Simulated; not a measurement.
# LaSi3Pt: elastic constants, part 3 of 4

This session takes LaSi3Pt and sets out to find the equilibrium cell, tighten the relaxation for response calculations and get the elastic tensor.

DFT PBEsol, scalar-relativistic, plane waves, PAW.

## (4) A stricter relaxation, with the smearing for a metal

Response runs need a geometry at rest under their own mesh and occupations; hence this stricter relaxation.

input.yaml reads:

```yaml
crystal:
  lattice:
    - [-2.1651811856, 2.1651811856, 4.7923493643]
    - [2.1651811856, -2.1651811856, 4.7923493643]
    - [2.1651811856, 2.1651811856, -4.7923493643]
  atoms:
    - { symbol: La, position: [0.6018217956, 0.6018217956, 0.0] }
    - { symbol: Si, position: [0.8637063537, 0.3637063537, 0.5] }
    - { symbol: Si, position: [0.3637063537, 0.8637063537, 0.5] }
    - { symbol: Si, position: [-0.000275886, -0.000275886, 0.0] }
    - { symbol: Pt, position: [0.251139373, 0.251139373, 0.0] }
basis:
  ecutwfc: 420
kpoints:
  mp_grid: { grid: [12, 12, 12] }
hamiltonian:
  xc: pbesol
scf:
  occupations: { method: fermi_dirac, width: 0.15 }
output:
  forces: true
  stress: true
  eigenvalues: true
relax:
  adjacent_minimum: "off"
  f_tol: 0.001
  max_steps: 60
  cell: { stress_tol: 0.01 }
```

Command:

```bash
$ dft run input.yaml --threads 2 --pin off --max-ram 5120MiB --backend cpu --events-out ev --progress --plain --runs-dir out
```

The program printed:

```text
Warning: RAYON_NUM_THREADS=2 ignored (pool sized by the plan → 2); use --threads N
band count auto-derived: 27 (N_el = 41.0; filled up to band 21; 26 by the electrons, moments and atoms)
Engine: dft, aarch64-unknown-linux-gnu
Pseudopotentials: kind: paw
Pseudopotential: La, paw, valence charge 11, recommended cutoff 420 eV (normal), La.paw
Pseudopotential: Si, paw, valence charge 4, recommended cutoff 420 eV (normal), Si.paw
Pseudopotential: Pt, paw, valence charge 18, recommended cutoff 420 eV (normal), Pt.paw
Functional definition: PBEsol
  exchange = pbesol_x
  correlation = pbesol_c
Crystal: 5 atoms, lattice volume = 89.866 Å³
Basis set: ecut = 420 eV, 1745 PW (Γ), exchange–correlation on 80×80×80 points (8 copies of the dense FFT grid, shifted against one another)
Bands: 27, of which v1, the nominal top of the filled ones, is band 21 counted from 1 (20 counted from 0)
Symmetry: 8 space group operations
Space group: I4mm (ITA 107), of the structure as read, at distance tolerance 4.5e-5 Å
k-points: 163 of 1728 (time reversal used)
Non-local potential: La, projectors of the file, l = 0: 3, l = 1: 2, l = 2: 2, l = 3: 3
Non-local potential: Si, projectors of the file, l = 0: 2, l = 1: 2, l = 2: 2
Non-local potential: Pt, projectors of the file, l = 0: 3, l = 1: 2, l = 2: 2, l = 3: 1
PAW form: soft (Blöchl's): semilocal exchange-correlation on the pseudo side does not see the compensation charge
PAW frozen core: La, regenerated for the run's functional, and the local potential with it (the file was generated under x = pbe(κ = 0.804, μ = 0.2195149727645171), c = pbe(β = 0.06672455060314922))
PAW frozen core: Si, regenerated for the run's functional, and the local potential with it (the file was generated under x = pbe(κ = 0.804, μ = 0.2195149727645171), c = pbe(β = 0.06672455060314922))
PAW frozen core: Pt, regenerated for the run's functional, and the local potential with it (the file was generated under x = pbe(κ = 0.804, μ = 0.2195149727645171), c = pbe(β = 0.06672455060314922))
PAW one-centre angular grid: La, 590 points (default); XC on 64 Gauss nodes
PAW one-centre angular grid: Si, 110 points (default); XC on 64 Gauss nodes
PAW one-centre angular grid: Pt, 590 points (default); XC on 64 Gauss nodes
Initial density: superposition of atomic densities (neutral atoms: chi_scale 0, normalization atom), corrected by the library's trained network
Initial wavefunctions: pseudopotential atomic-orbital guess
Functional: x = pbesol(κ = 0.804, μ = 0.12345679012345678), c = pbesol(β = 0.046)
SCF iter   1: F=—  HF=-20414.230640 eV  |F-HF|=—  |Δ(HF+E_count)|=         —  Δρ=3.70e-3  dr2=9.79e-3  ethr=1.77e-3  ⟨swp⟩=4.9  Hψ=18625  notcnv=0
preconditioner: auto → Kerker (q_TF=auto, 2.394 Å⁻¹)  [metal: Δε(μ)=0.031 eV  Ē_g=8.894 eV  σ=0.150 eV  W_gap=0.05  n_scr=14 (ndim 8)  ℏωp=21.8 eV  f_vac=0.000  D(μ)=1.47/eV (n_scr^D=10)]
SCF iter   2: F=—  HF=-20414.230068 eV  |F-HF|=—  |Δ(HF+E_count)|=   5.73e-4  Δρ=2.19e-3  dr2=3.59e-3  ethr=2.39e-5  ⟨swp⟩=2.0  Hψ=6679  notcnv=0
SCF iter   3: F=—  HF=-20414.229475 eV  |F-HF|=—  |Δ(HF+E_count)|=   5.92e-4  Δρ=4.50e-4  dr2=2.91e-4  ethr=8.75e-6  ⟨swp⟩=2.2  Hψ=6631  notcnv=0
SCF iter   4: F=—  HF=-20414.229426 eV  |F-HF|=—  |Δ(HF+E_count)|=   4.90e-5  Δρ=1.68e-4  dr2=2.53e-5  ethr=7.11e-7  ⟨swp⟩=2.1  Hψ=6409  notcnv=0
SCF iter   5: F=—  HF=-20414.229426 eV  |F-HF|=—  |Δ(HF+E_count)|=   2.87e-7  Δρ=3.93e-5  dr2=1.74e-6  ethr=6.18e-8  ⟨swp⟩=2.3  Hψ=6979  notcnv=0
SCF iter   6: F=—  HF=-20414.229426 eV  |F-HF|=—  |Δ(HF+E_count)|=   2.69e-7  Δρ=1.37e-5  dr2=2.00e-7  ethr=4.24e-9  ⟨swp⟩=2.6  Hψ=7466  notcnv=0
SCF iter   7: F=-20414.229426 eV  HF=-20414.229426 eV  |F-HF|=3.39e-9  |Δ(HF+E_count)|=   3.25e-8  Δρ=2.44e-6  dr2=7.34e-9  ethr=2.44e-10  ⟨swp⟩=6.3  Hψ=20078  notcnv=0
SCF 1 converged in 7 iterations: F = -20414.229426 eV  dr2 = 7.34e-9
relax step   1: F+E_penalty+E_count = -20414.22942589 eV  Δ(F+E_penalty+E_count) = +0.000e0 eV  max|allowed force component| = 3.901e-2 eV/Å  Δτ_max = 0.0000 Å  P = +0.011 GPa  Ω = 89.866 Å³  (7 SCF iters, dr2 threshold 1.00e-7 eV, accepted)
Crystal: 5 atoms, lattice volume = 89.847 Å³
Initial density: handed on by an earlier stage of this run
Initial wavefunctions: those handed on with the density
iter 1 solved again at ethr=1.91e-6 eV; its pass at ethr=3.10e-3 eV (dr2=7.81e-4 eV) is discarded
SCF iter   1: F=—  HF=-20414.229615 eV  |F-HF|=—  |Δ(HF+E_count)|=         —  Δρ=6.34e-4  dr2=8.50e-4  ethr=1.91e-6  ⟨swp⟩=2.1  Hψ=24710  notcnv=0
preconditioner: auto → Kerker (q_TF=auto, 2.394 Å⁻¹)  [metal: Δε(μ)=0.046 eV  Ē_g=8.894 eV  σ=0.150 eV  W_gap=0.08  n_scr=14 (ndim 8)  ℏωp=21.8 eV  f_vac=0.000  D(μ)=1.49/eV (n_scr^D=10)]
SCF iter   2: F=—  HF=-20414.229470 eV  |F-HF|=—  |Δ(HF+E_count)|=   1.45e-4  Δρ=3.69e-4  dr2=3.15e-4  ethr=1.91e-6  ⟨swp⟩=1.0  Hψ=4401  notcnv=0
SCF iter   3: F=—  HF=-20414.229368 eV  |F-HF|=—  |Δ(HF+E_count)|=   1.02e-4  Δρ=1.50e-4  dr2=4.57e-5  ethr=7.68e-7  ⟨swp⟩=2.1  Hψ=6505  notcnv=0
SCF iter   4: F=—  HF=-20414.229358 eV  |F-HF|=—  |Δ(HF+E_count)|=   9.82e-6  Δρ=4.58e-5  dr2=3.30e-6  ethr=1.12e-7  ⟨swp⟩=2.0  Hψ=5937  notcnv=0
SCF iter   5: F=—  HF=-20414.229358 eV  |F-HF|=—  |Δ(HF+E_count)|=   5.41e-7  Δρ=1.80e-5  dr2=7.01e-7  ethr=8.05e-9  ⟨swp⟩=2.0  Hψ=7384  notcnv=0
SCF iter   6: F=-20414.229358 eV  HF=-20414.229358 eV  |F-HF|=1.32e-8  |Δ(HF+E_count)|=   1.87e-7  Δρ=3.62e-6  dr2=1.99e-8  ethr=2.78e-10  ⟨swp⟩=3.6  Hψ=19355  notcnv=0
SCF 2 converged in 6 iterations: F = -20414.229358 eV  dr2 = 1.99e-8
relax step   2: F+E_penalty+E_count = -20414.22935775 eV  Δ(F+E_penalty+E_count) = +6.814e-5 eV  max|allowed force component| = 5.974e-2 eV/Å  Δτ_max = 0.0086 Å  P = -0.004 GPa  Ω = 89.847 Å³  energy of the carried Pulay correction = +3.712e-6 eV  (6 SCF iters, dr2 threshold 1.14e-7 eV, rejected (line search))
Crystal: 5 atoms, lattice volume = 89.860 Å³
iter 1 solved again at ethr=7.41e-7 eV; its pass at ethr=3.10e-3 eV (dr2=3.04e-4 eV) is discarded
SCF iter   1: F=—  HF=-20414.229719 eV  |F-HF|=—  |Δ(HF+E_count)|=         —  Δρ=3.75e-4  dr2=3.25e-4  ethr=7.41e-7  ⟨swp⟩=2.4  Hψ=23114  notcnv=0
preconditioner: auto → Kerker (q_TF=auto, 2.394 Å⁻¹)  [metal: Δε(μ)=0.042 eV  Ē_g=8.893 eV  σ=0.150 eV  W_gap=0.07  n_scr=14 (ndim 8)  ℏωp=21.8 eV  f_vac=0.000  D(μ)=1.48/eV (n_scr^D=10)]
SCF iter   2: F=—  HF=-20414.229668 eV  |F-HF|=—  |Δ(HF+E_count)|=   5.13e-5  Δρ=2.19e-4  dr2=1.19e-4  ethr=7.41e-7  ⟨swp⟩=1.0  Hψ=4401  notcnv=0
SCF iter   3: F=—  HF=-20414.229629 eV  |F-HF|=—  |Δ(HF+E_count)|=   3.88e-5  Δρ=9.53e-5  dr2=1.85e-5  ethr=2.91e-7  ⟨swp⟩=2.1  Hψ=6518  notcnv=0
SCF iter   4: F=—  HF=-20414.229620 eV  |F-HF|=—  |Δ(HF+E_count)|=   8.93e-6  Δρ=2.86e-5  dr2=1.38e-6  ethr=4.52e-8  ⟨swp⟩=2.1  Hψ=6154  notcnv=0
SCF iter   5: F=—  HF=-20414.229618 eV  |F-HF|=—  |Δ(HF+E_count)|=   1.55e-6  Δρ=1.29e-5  dr2=3.97e-7  ethr=3.36e-9  ⟨swp⟩=2.0  Hψ=7422  notcnv=0
SCF iter   6: F=—  HF=-20414.229618 eV  |F-HF|=—  |Δ(HF+E_count)|=   1.04e-7  Δρ=3.14e-6  dr2=1.94e-8  ethr=9.69e-10  ⟨swp⟩=2.0  Hψ=6881  notcnv=0
SCF iter   7: F=—  HF=-20414.229618 eV  |F-HF|=—  |Δ(HF+E_count)|=   4.69e-9  Δρ=3.17e-7  dr2=8.25e-11  ethr=4.73e-11  ⟨swp⟩=2.0  Hψ=6929  notcnv=0
SCF iter   8: F=—  HF=-20414.229618 eV  |F-HF|=—  |Δ(HF+E_count)|=  1.09e-11  Δρ=7.22e-8  dr2=6.78e-12  ethr=1.00e-12  ⟨swp⟩=1.8  Hψ=5531  notcnv=0
SCF iter   9: F=-20414.229618 eV  HF=-20414.229618 eV  |F-HF|=3.64e-12  |Δ(HF+E_count)|=    0.00e0  Δρ=2.37e-8  dr2=9.95e-13  ethr=1.00e-12  ⟨swp⟩=5.1  Hψ=18758  notcnv=0
SCF 3 converged in 9 iterations: F = -20414.229618 eV  dr2 = 9.95e-13
relax step   3: F+E_penalty+E_count = -20414.22961828 eV  Δ(F+E_penalty+E_count) = -1.924e-4 eV  max|allowed force component| = 1.376e-3 eV/Å  Δτ_max = 0.0032 Å  P = -0.001 GPa  Ω = 89.860 Å³  energy of the carried Pulay correction = +1.213e-6 eV  (9 SCF iters, accepted)
Crystal: 5 atoms, lattice volume = 89.858 Å³
iter 1 solved again at ethr=3.66e-9 eV; its pass at ethr=3.10e-3 eV (dr2=1.50e-6 eV) is discarded
SCF iter   1: F=—  HF=-20414.229621 eV  |F-HF|=—  |Δ(HF+E_count)|=         —  Δρ=2.92e-5  dr2=1.22e-6  ethr=3.66e-9  ⟨swp⟩=2.6  Hψ=25323  notcnv=0
preconditioner: auto → Kerker (q_TF=auto, 2.394 Å⁻¹)  [metal: Δε(μ)=0.045 eV  Ē_g=8.894 eV  σ=0.150 eV  W_gap=0.07  n_scr=14 (ndim 8)  ℏωp=21.8 eV  f_vac=0.000  D(μ)=1.48/eV (n_scr^D=10)]
SCF iter   2: F=—  HF=-20414.229623 eV  |F-HF|=—  |Δ(HF+E_count)|=   1.30e-6  Δρ=1.69e-5  dr2=4.21e-7  ethr=2.97e-9  ⟨swp⟩=1.4  Hψ=4481  notcnv=0
SCF iter   3: F=—  HF=-20414.229623 eV  |F-HF|=—  |Δ(HF+E_count)|=   1.26e-7  Δρ=4.21e-6  dr2=3.87e-8  ethr=1.03e-9  ⟨swp⟩=2.9  Hψ=7205  notcnv=0
SCF iter   4: F=—  HF=-20414.229623 eV  |F-HF|=—  |Δ(HF+E_count)|=   8.23e-9  Δρ=1.52e-6  dr2=3.37e-9  ethr=9.44e-11  ⟨swp⟩=2.1  Hψ=5940  notcnv=0
SCF iter   5: F=-20414.229623 eV  HF=-20414.229623 eV  |F-HF|=7.28e-11  |Δ(HF+E_count)|=  6.84e-10  Δρ=5.71e-7  dr2=2.54e-10  ethr=5.73e-12  ⟨swp⟩=4.0  Hψ=15170  notcnv=0
SCF 4 converged in 5 iterations: F = -20414.229623 eV  dr2 = 2.54e-10
relax step   4: F+E_penalty+E_count = -20414.22962263 eV  Δ(F+E_penalty+E_count) = -4.351e-6 eV  max|allowed force component| = 1.921e-3 eV/Å  Δτ_max = 0.0002 Å  P = -0.000 GPa  Ω = 89.858 Å³  energy of the carried Pulay correction = +1.641e-6 eV  (5 SCF iters, dr2 threshold 2.35e-9 eV, accepted)
iter 1 solved again at ethr=6.35e-9 eV; its pass at ethr=3.10e-3 eV (dr2=2.60e-6 eV) is discarded
SCF iter   1: F=—  HF=-20414.229622 eV  |F-HF|=—  |Δ(HF+E_count)|=         —  Δρ=2.99e-5  dr2=2.42e-6  ethr=6.35e-9  ⟨swp⟩=3.0  Hψ=23797  notcnv=0
SCF iter   2: F=—  HF=-20414.229623 eV  |F-HF|=—  |Δ(HF+E_count)|=   1.11e-6  Δρ=1.73e-5  dr2=8.44e-7  ethr=5.90e-9  ⟨swp⟩=1.2  Hψ=4430  notcnv=0
SCF iter   3: F=—  HF=-20414.229623 eV  |F-HF|=—  |Δ(HF+E_count)|=   2.76e-7  Δρ=5.67e-6  dr2=8.33e-8  ethr=2.06e-9  ⟨swp⟩=2.8  Hψ=7269  notcnv=0
SCF iter   4: F=—  HF=-20414.229623 eV  |F-HF|=—  |Δ(HF+E_count)|=   1.92e-8  Δρ=2.02e-6  dr2=6.63e-9  ethr=2.03e-10  ⟨swp⟩=2.5  Hψ=7168  notcnv=0
SCF iter   5: F=—  HF=-20414.229623 eV  |F-HF|=—  |Δ(HF+E_count)|=   1.22e-9  Δρ=8.30e-7  dr2=7.11e-10  ethr=1.62e-11  ⟨swp⟩=2.0  Hψ=7193  notcnv=0
SCF iter   6: F=-20414.229623 eV  HF=-20414.229623 eV  |F-HF|=4.00e-11  |Δ(HF+E_count)|=  1.02e-10  Δρ=1.74e-7  dr2=5.94e-11  ethr=1.00e-12  ⟨swp⟩=4.0  Hψ=15236  notcnv=0
SCF 5 converged in 6 iterations: F = -20414.229623 eV  dr2 = 5.94e-11
relax step   5: F+E_penalty+E_count = -20414.22962314 eV  Δ(F+E_penalty+E_count) = -5.078e-7 eV  max|allowed force component| = 7.173e-4 eV/Å  Δτ_max = 0.0004 Å  P = -0.001 GPa  Ω = 89.860 Å³  energy of the carried Pulay correction = +1.288e-6 eV  (6 SCF iters, dr2 threshold 2.31e-10 eV, accepted)
Initial wavefunctions: pseudopotential atomic-orbital guess (no wavefunctions were taken with the density)
iter 1 solved again at ethr=1.58e-7 eV; its pass at ethr=3.10e-3 eV (dr2=6.49e-5 eV) is discarded
SCF iter   1: F=—  HF=-20414.229617 eV  |F-HF|=—  |Δ(HF+E_count)|=         —  Δρ=1.14e-5  dr2=2.87e-9  ethr=1.58e-7  ⟨swp⟩=4.1  Hψ=32631  notcnv=0
eigensolver tolerance schedule: the retry pair's looser diagonalisation over-reported the residual by 22572.08 of it (diagonalisation noise at an unbounded share of the residual, at the tolerance the schedule requests for it); recorded, not acted on — ethr = c·dr2/N_el stays at c = 1.0e-1
SCF iter   2: F=—  HF=-20414.229624 eV  |F-HF|=—  |Δ(HF+E_count)|=   7.28e-6  Δρ=5.78e-6  dr2=7.10e-10  ethr=7.01e-12  ⟨swp⟩=3.1  Hψ=10992  notcnv=0
SCF iter   3: F=—  HF=-20414.229624 eV  |F-HF|=—  |Δ(HF+E_count)|=   2.43e-8  Δρ=4.33e-7  dr2=8.71e-11  ethr=1.73e-12  ⟨swp⟩=2.6  Hψ=6715  notcnv=0
SCF iter   4: F=—  HF=-20414.229624 eV  |F-HF|=—  |Δ(HF+E_count)|=  7.28e-11  Δρ=6.43e-8  dr2=2.19e-12  ethr=1.00e-12  ⟨swp⟩=1.0  Hψ=4404  notcnv=0
SCF iter   5: F=-20414.229624 eV  HF=-20414.229624 eV  |F-HF|=3.64e-12  |Δ(HF+E_count)|=  3.64e-12  Δρ=2.56e-8  dr2=6.05e-13  ethr=1.00e-12  ⟨swp⟩=5.1  Hψ=17573  notcnv=0
SCF 6 converged in 5 iterations: F = -20414.229624 eV  dr2 = 6.05e-13
relax step   6: F+E_penalty+E_count = -20414.22962399 eV  Δ(F+E_penalty+E_count) = -8.486e-7 eV  max|allowed force component| = 7.053e-4 eV/Å  Δτ_max = 0.0000 Å  P = -0.001 GPa  Ω = 89.860 Å³  stress off target by 2.12e-3 GPa  SCF on the basis re-selected at this cell (its energy is not comparable with the rows above)  (5 SCF iters)
basis re-selected at this cell: Δ(F+E_penalty+E_count) = -8.486e-7 eV, ΔP = +0.000 GPa vs the last step (what re-selecting the basis moved, of the pressure what is left beyond the Pulay correction that the steps carried, after the strain that the cell walked since its last selection, with what the two solves' SCF thresholds leave and, on support functions, any second-order correction that the steps lacked; it is no measure of the basis error at this ecutwfc). This SCF's stress stands 2.12e-3 GPa from its target on what of the cell is left free (relax.cell.stress_tol is 1.00e-2 GPa) and its largest allowed force component is 7.05e-4 eV/Å (relax.f_tol is 1.00e-3 eV/Å): within both
SCF converged after 5 iterations
Free energy (F): -20414.229624 eV
Harris-Foulkes:  -20414.229624 eV  (|F-HF|=3.64e-12)
Internal energy: -20414.118387 eV  (E = F + TS)
E sigma→0 (E₀):  -20414.174005 eV
Entropy (-TS):   -0.111237 eV (-22.247 meV/atom)
Fermi energy:    13.728377 eV
--- Per-component energies (eV) ---
  E_band       = -246.016855
  E_kinetic    = 958.177976
  E_local      = -2973.866682  (includes V_loc(G=0)·N_el)
  E_nonlocal   = 374.555826
  E_hartree    = 1178.266534
  E_xc         = -568.367067
  E_vxc        = -597.582321  (∫ρ·V_xc dr)
  E_paw        = -16141.723671  (= ΣΔE_a)
  E_vpaw       = -363.834924  (= ΣTr[D̂ρ^β])
  E_aug_tail   = 0.000218  (compensation charges beyond the density's cutoff)
  E_ewald      = -3241.712693
  E_core_change = 0.551173  (= ΣΔE_core)
  E_smearing   = -0.111237  (= −TS)
  E_closure    = 0.000000  (closes the sum)
  Σ components = -20414.229624   (vs F -20414.229624, Δ=0.00e0)
--- Forces (eV/Å), atoms counted from 1 ---
  atom   1  La    -0.00000000     0.00000000     0.00002635
  atom   2  Si    -0.00000000     0.00000000     0.00051110
  atom   3  Si     0.00000000    -0.00000000     0.00051110
  atom   4  Si     0.00000000    -0.00000000    -0.00070533
  atom   5  Pt    -0.00000000     0.00000000    -0.00034343
  max |Σ_I F_I| component: 2.14e-7 eV/Å
--- Stress (GPa, compression-positive) ---
       -0.002121       0.000000       0.000000
        0.000000      -0.002121       0.000000
        0.000000       0.000000       0.000535
  P = ⅓ Tr σ = -0.0012 GPa (-0.012 kbar)
--- Band table (eV; the first three rows and the last of 163) ---
  k-point 0: bands = ["-85.8037", "-40.0038", "-39.9923", "-39.9923", "-18.8006", "-2.7964", "-2.5263", "-2.5263", "1.5311", "6.4165", "6.7638", "7.7283", "7.7283", "9.2432", "9.2967", "9.8961", "10.0663", "11.0208", "11.0208", "13.4830", "13.4830", "14.2953", "14.5109", "15.6309", "15.7391", "15.7391", "16.0696"]
  k-point 1: bands = ["-85.8037", "-40.0038", "-39.9924", "-39.9924", "-18.7985", "-2.7912", "-2.5624", "-2.5449", "1.6720", "6.2219", "6.7140", "7.6162", "7.7934", "9.2515", "9.3929", "9.9865", "10.0468", "11.2054", "11.2604", "12.6805", "13.1572", "14.4499", "14.8659", "15.6913", "15.7183", "15.7276", "16.0801"]
  k-point 2: bands = ["-85.8037", "-40.0037", "-39.9926", "-39.9926", "-18.7928", "-2.7796", "-2.6447", "-2.5952", "2.0583", "5.7996", "6.5379", "7.5450", "7.9756", "9.0892", "9.4374", "9.9636", "10.2338", "11.2452", "11.6644", "12.0721", "12.8759", "14.5950", "15.3656", "15.5892", "15.6706", "15.7229", "16.0986"]
  k-point 162: bands = ["-85.8037", "-40.0038", "-39.9923", "-39.9923", "-18.7976", "-3.0311", "-2.5358", "-2.5358", "2.6719", "5.2067", "6.1349", "8.1160", "8.1160", "8.1970", "9.3555", "10.4017", "10.4017", "10.7999", "12.6478", "14.1099", "14.1099", "15.0323", "15.1194", "15.4473", "15.4503", "15.7943", "15.7943"]
--- Relaxed structure (5 steps of the walk, 4 accepted, 1 SCFs on fresh bases) ---
  F+E_penalty+E_count = -20414.22962399 eV   max|allowed force component| = 7.053e-4 eV/Å   (the final SCF, on the basis selected at the relaxed cell)
  cell:  # Å, volume = 89.8596 Å³
    - [-2.1636276477324095, 2.1636276477324095, 4.798876456286371]
    - [2.1636276477324095, -2.1636276477324095, 4.798876456286371]
    - [2.1636276477324095, 2.1636276477324095, -4.798876456286371]
  atoms:
    - { symbol: La, position: [0.6020996183796261, 0.6020996183796261, -3.2234520093268024e-34] }
    - { symbol: Si, position: [0.8636202166944532, 0.3636202166944532, 0.4999999999999999] }
    - { symbol: Si, position: [0.3636202166944532, 0.8636202166944532, 0.4999999999999999] }
    - { symbol: Si, position: [-0.00019150693510326352, -0.00019150693510326352, -5.62993219737396e-34] }
    - { symbol: Pt, position: [0.2509494451665708, 0.2509494451665708, 1.2339241497767212e-34] }
```

Run time: 2.7 min. Hardware: 2 threads of Arm Neoverse V1, shared host; peak memory 0.64 GiB.

Step by step:

| step | E - E(step 1) (eV/cell) | largest force component (eV/Å) | pressure (GPa) | volume (Å³) |
| --- | --- | --- | --- | --- |
| 1 | 0.0000 | 0.0390 | 0.01 | 89.87 |
| 2 | 0.0001 | 0.0597 | 0.00 | 89.85 |
| 3 | -0.0002 | 0.0014 | 0.00 | 89.86 |
| 4 | -0.0002 | 0.0019 | 0.00 | 89.86 |
| 5 | -0.0002 | 0.0007 | 0.00 | 89.86 |
| 6 | -0.0002 | 0.0007 | 0.00 | 89.86 |

Step 1 is the start. Step 6 repeats the geometry before it on a plane-wave basis chosen anew for that cell, so its energy need not be comparable with the rows above. Step 2 was tried and not accepted.

Lengths and angles in the start's conventional setting:

|  | before | after | change |
| --- | --- | --- | --- |
| a (Å) | 4.330 | 4.327 | -0.1 % |
| b (Å) | 4.330 | 4.327 | -0.1 % |
| c (Å) | 9.585 | 9.598 | +0.1 % |
| volume (Å³/atom) | 17.97 | 17.97 | 0.0 % |
| shortest distance (Å) | 2.410 | 2.410 | 0.0 % |
| space group (0.01 Å) | I4mm | I4mm | same |

The run keeps the 8 symmetry operations of the start, so it could not have lowered the symmetry.

(Continued in part 4 of 4.)
